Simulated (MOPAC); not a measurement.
# PM6-D3 run of InN2H4Br (SMILES [NH2][In]([NH2])[Br])

Aim: the vertical ionisation energy of InN2H4Br at PM6-D3, from 2 runs. 

The calculation is run with MOPAC 23.2.5.

8 further runs of the same task are left out: 8 set aside as unsound or not needed.

## (1) The system as given

InN2H4Br: 8 atoms, total charge 0, spin state singlet. As SMILES, `[NH2][In]([NH2])[Br]`. Geometry: optimised at PM6-D3.

Bond lengths: N1–In2 2.114 Å, In2–N3 2.114 Å, In2–Br4 2.497 Å, N1–H5 1.005 Å, N1–H6 1.004 Å, N3–H7 1.005 Å, N3–H8 1.004 Å. Angles: N1–In2–N3 126.1°, N1–In2–Br4 116.9°, N3–In2–Br4 116.9°, In2–N1–H5 110.3°, In2–N1–H6 110.6°, In2–N3–H7 110.3°, In2–N3–H8 110.7°, H5–N1–H6 108.9°, H7–N3–H8 108.9°.

## (2) The harmonic vibrations at PM6-D3

run.mop

```
PM6-D3 THERMO(298,398,100) FORCE AUX(PRECISION=9) THREADS=1

[NH2][In]([NH2])[Br]
N -0.809306 1 1.769514 1 0.080866 1
In -0.243676 1 -0.227228 1 -0.320211 1
N 0.879807 1 -1.484097 1 0.954755 1
Br -1.119679 1 -1.247407 1 -2.424128 1
H -1.130985 1 2.216621 1 -0.759595 1
H -0.034132 1 2.289572 1 0.449695 1
H 1.213120 1 -2.286151 1 0.449485 1
H 1.665841 1 -0.989972 1 1.336015 1
```

Command:

```console
$ mopac run.mop
```

run.out:

```text
MOPAC v23.2.5
PM6-D3 CALCULATION RESULTS
[...]
           Empirical Formula: H4 N2 In Br  =     8 atoms
      MOLECULAR POINT GROUP   :   Cs
[...]
 DIPOLE           X         Y         Z       TOTAL
 POINT-CHG.    -0.973     1.909    -2.147     3.033
 HYBRID         0.321    -0.635    -1.513     1.672
 SUM           -0.652     1.274    -3.660     3.930
          GRADIENT NORM =   0.06811
[...]
          ZERO POINT ENERGY      28.937 KCAL/MOL
[...]
 FREQUENCY            76.42         In2 -- H 7         +13.2% (518.1%)     58.3%
[...]
 FREQUENCY            99.95         N 3 -- H 7         +16.2% (391.1%)      6.2%
[...]
 FREQUENCY          2821.67         N 3 -- H 7         +19.2% ( 54.5%)     97.6%
[...]
 FREQUENCY          2822.64         N 1 -- H 5         +19.4% ( 54.8%)     97.8%
[...]
 FREQUENCY          2851.25         N 3 -- H 8         +20.7% ( 52.9%)     98.8%
[...]
 FREQUENCY          2853.34         N 1 -- H 6         +21.1% ( 53.2%)     98.9%
[...]
   TEMP. (K)   PARTITION FUNCTION   H.O.F.    ENTHALPY  HEAT CAPACITY ENTROPY
                                   KCAL/MOL   CAL/MOLE    CAL/K/MOL  CAL/K/MOL
 298.00  VIB.     0.1328D+03                  2808.8978    15.3439    19.1410
         ROT.     0.3880D+06                   888.2803     2.9808    28.5537
         INT.     0.5153D+08                  3697.1781    18.3247    47.6947
         TRA.     0.3301D+28                  1480.4672     4.9680    42.1564
         TOT.                        4.083    5177.6453    23.2927    89.8510
 298.00  VIB.     0.1328D+03                  2808.8978    15.3439    19.1410
         ROT.     0.3880D+06                   888.2803     2.9808    28.5537
[...]
           FORCE CONSTANT IN CARTESIAN COORDINATES (Millidynes/A)
    ATOM   CHEMICAL       X               Y               Z
   NUMBER   SYMBOL  FORCE CONSTANT  FORCE CONSTANT  FORCE CONSTANT
      1       N        5.133475        5.825810        2.833275
      2      In        6.093414        4.845251        0.567786
      3       N        6.033128        4.925914        2.833518
      4      Br        0.538217        1.921654        0.042270
      5       H        1.196625        3.883750        0.539989
      6       H        1.190096        2.465132        1.943052
      7       H        4.108962        0.971270        0.540132
      8       H        1.248726        2.406475        1.943079
[...]
 * JOB ENDED NORMALLY *
[...]
```

Wall time 0.1 s (1 thread of Arm Neoverse V1, shared host).

## (3) The doublet cation: the energy at PM6-D3

run.mop

```
UHF DOUBLET 1SCF DISP CHARGE=1 PM6-D3 THREADS=1 AUX(PRECISION=6)


N     -0.809306 1     1.769514 1     0.080866 1
In    -0.243676 1    -0.227228 1    -0.320211 1
N      0.879807 1    -1.484097 1     0.954755 1
Br    -1.119679 1    -1.247407 1    -2.424128 1
H     -1.130985 1     2.216621 1    -0.759595 1
H     -0.034132 1     2.289572 1     0.449695 1
H      1.213120 1    -2.286151 1     0.449485 1
H      1.665841 1    -0.989972 1     1.336015 1
```

Command:

```console
$ mopac run.mop
```

run.out:

```text
MOPAC v23.2.5
PM6-D3 CALCULATION RESULTS
[...]
           Empirical Formula: H4 N2 In Br  =     8 atoms
      MOLECULAR POINT GROUP   :   Cs
[...]
     SCF FIELD WAS ACHIEVED
[...]
                              SUM =        221.13601 KCAL/MOL = FINAL HEAT OF FORMATION
          TOTAL ENERGY            =       -687.34520 EV
          ELECTRONIC ENERGY       =      -1764.94292 EV
          CORE-CORE REPULSION     =       1077.59772 EV
          COSMO AREA              =        133.45 SQUARE ANGSTROMS
          COSMO VOLUME            =        119.30 CUBIC ANGSTROMS
          IONIZATION POTENTIAL    =         14.115565 EV
          ALPHA SOMO LUMO (EV)    =        -14.842 -6.118
          BETA  SOMO LUMO (EV)    =        -14.116 -8.493
          NO. OF ALPHA ELECTRONS  =         12
          NO. OF BETA  ELECTRONS  =         11
          MOLECULAR WEIGHT        =        226.7690         POINT GROUP:  Cs
[...]
                             CARTESIAN COORDINATES
   1    N       -0.809306000     1.769514000     0.080866000
   2   In       -0.243676000    -0.227228000    -0.320211000
   3    N        0.879807000    -1.484097000     0.954755000
   4   Br       -1.119679000    -1.247407000    -2.424128000
   5    H       -1.130985000     2.216621000    -0.759595000
   6    H       -0.034132000     2.289572000     0.449695000
   7    H        1.213120000    -2.286151000     0.449485000
   8    H        1.665841000    -0.989972000     1.336015000
           Empirical Formula: H4 N2 In Br  =     8 atoms
      MOLECULAR POINT GROUP   :   Cs
[...]
              NET ATOMIC CHARGES AND DIPOLE CONTRIBUTIONS
  ATOM NO.   TYPE          CHARGE      No. of ELECS.   s-Pop       p-Pop       d-Pop
    1          N          -0.243493        5.2435     1.60201     3.64148
    2         In           0.633630        2.3664     1.05129     1.31508
    3          N          -0.240072        5.2401     1.60100     3.63907
    4         Br          -0.131756        7.1318     1.98919     5.14072     0.00184
    5          H           0.246543        0.7535     0.75346
    6          H           0.244090        0.7559     0.75591
    7          H           0.246738        0.7533     0.75326
    8          H           0.244321        0.7557     0.75568
 DIPOLE           X         Y         Z       TOTAL
 POINT-CHG.     4.342     3.731     5.635     8.033
 HYBRID         0.158     0.040    -0.123     0.204
 SUM            4.500     3.770     5.512     8.053
[...]
                    (S**2)  =    1.227473
[...]
 * JOB ENDED NORMALLY *
[...]
```

It took 0.04 s on 1 thread of Arm Neoverse V1, shared host.

## (4) What came out

At PM6-D3:

| quantity | value |
| --- | --- |
| run 2, PM6-D3: heat of formation | 4.1 kcal/mol |
| run 2, PM6-D3: lowest harmonic wavenumber | 76 cm⁻¹ |
| run 2, PM6-D3: highest harmonic wavenumber | 2853 cm⁻¹ |
| run 2, PM6-D3: zero-point energy | 121.1 kJ/mol |
| doublet cation: total energy | -25.25947 Eh |
| doublet cation: HOMO energy (over α and β) | -14.12 eV |
| doublet cation: LUMO energy (over α and β) | -8.49 eV |
| doublet cation: dispersion energy | -3.40 kJ/mol |
| doublet cation: heat of formation | 221.1 kcal/mol |
| doublet cation: ⟨S²⟩ | 1.227 |
| vertical ionisation energy (to the doublet cation) | 9.412 eV |

Removing an electron at fixed nuclei costs 9.41 eV (908 kJ/mol). All 18 modes (run 2, PM6-D3) are real, so the shape is a minimum at this level. ⟨S²⟩ (doublet cation) is 1.23 where a pure doublet has 0.75: the reference is spin-contaminated.
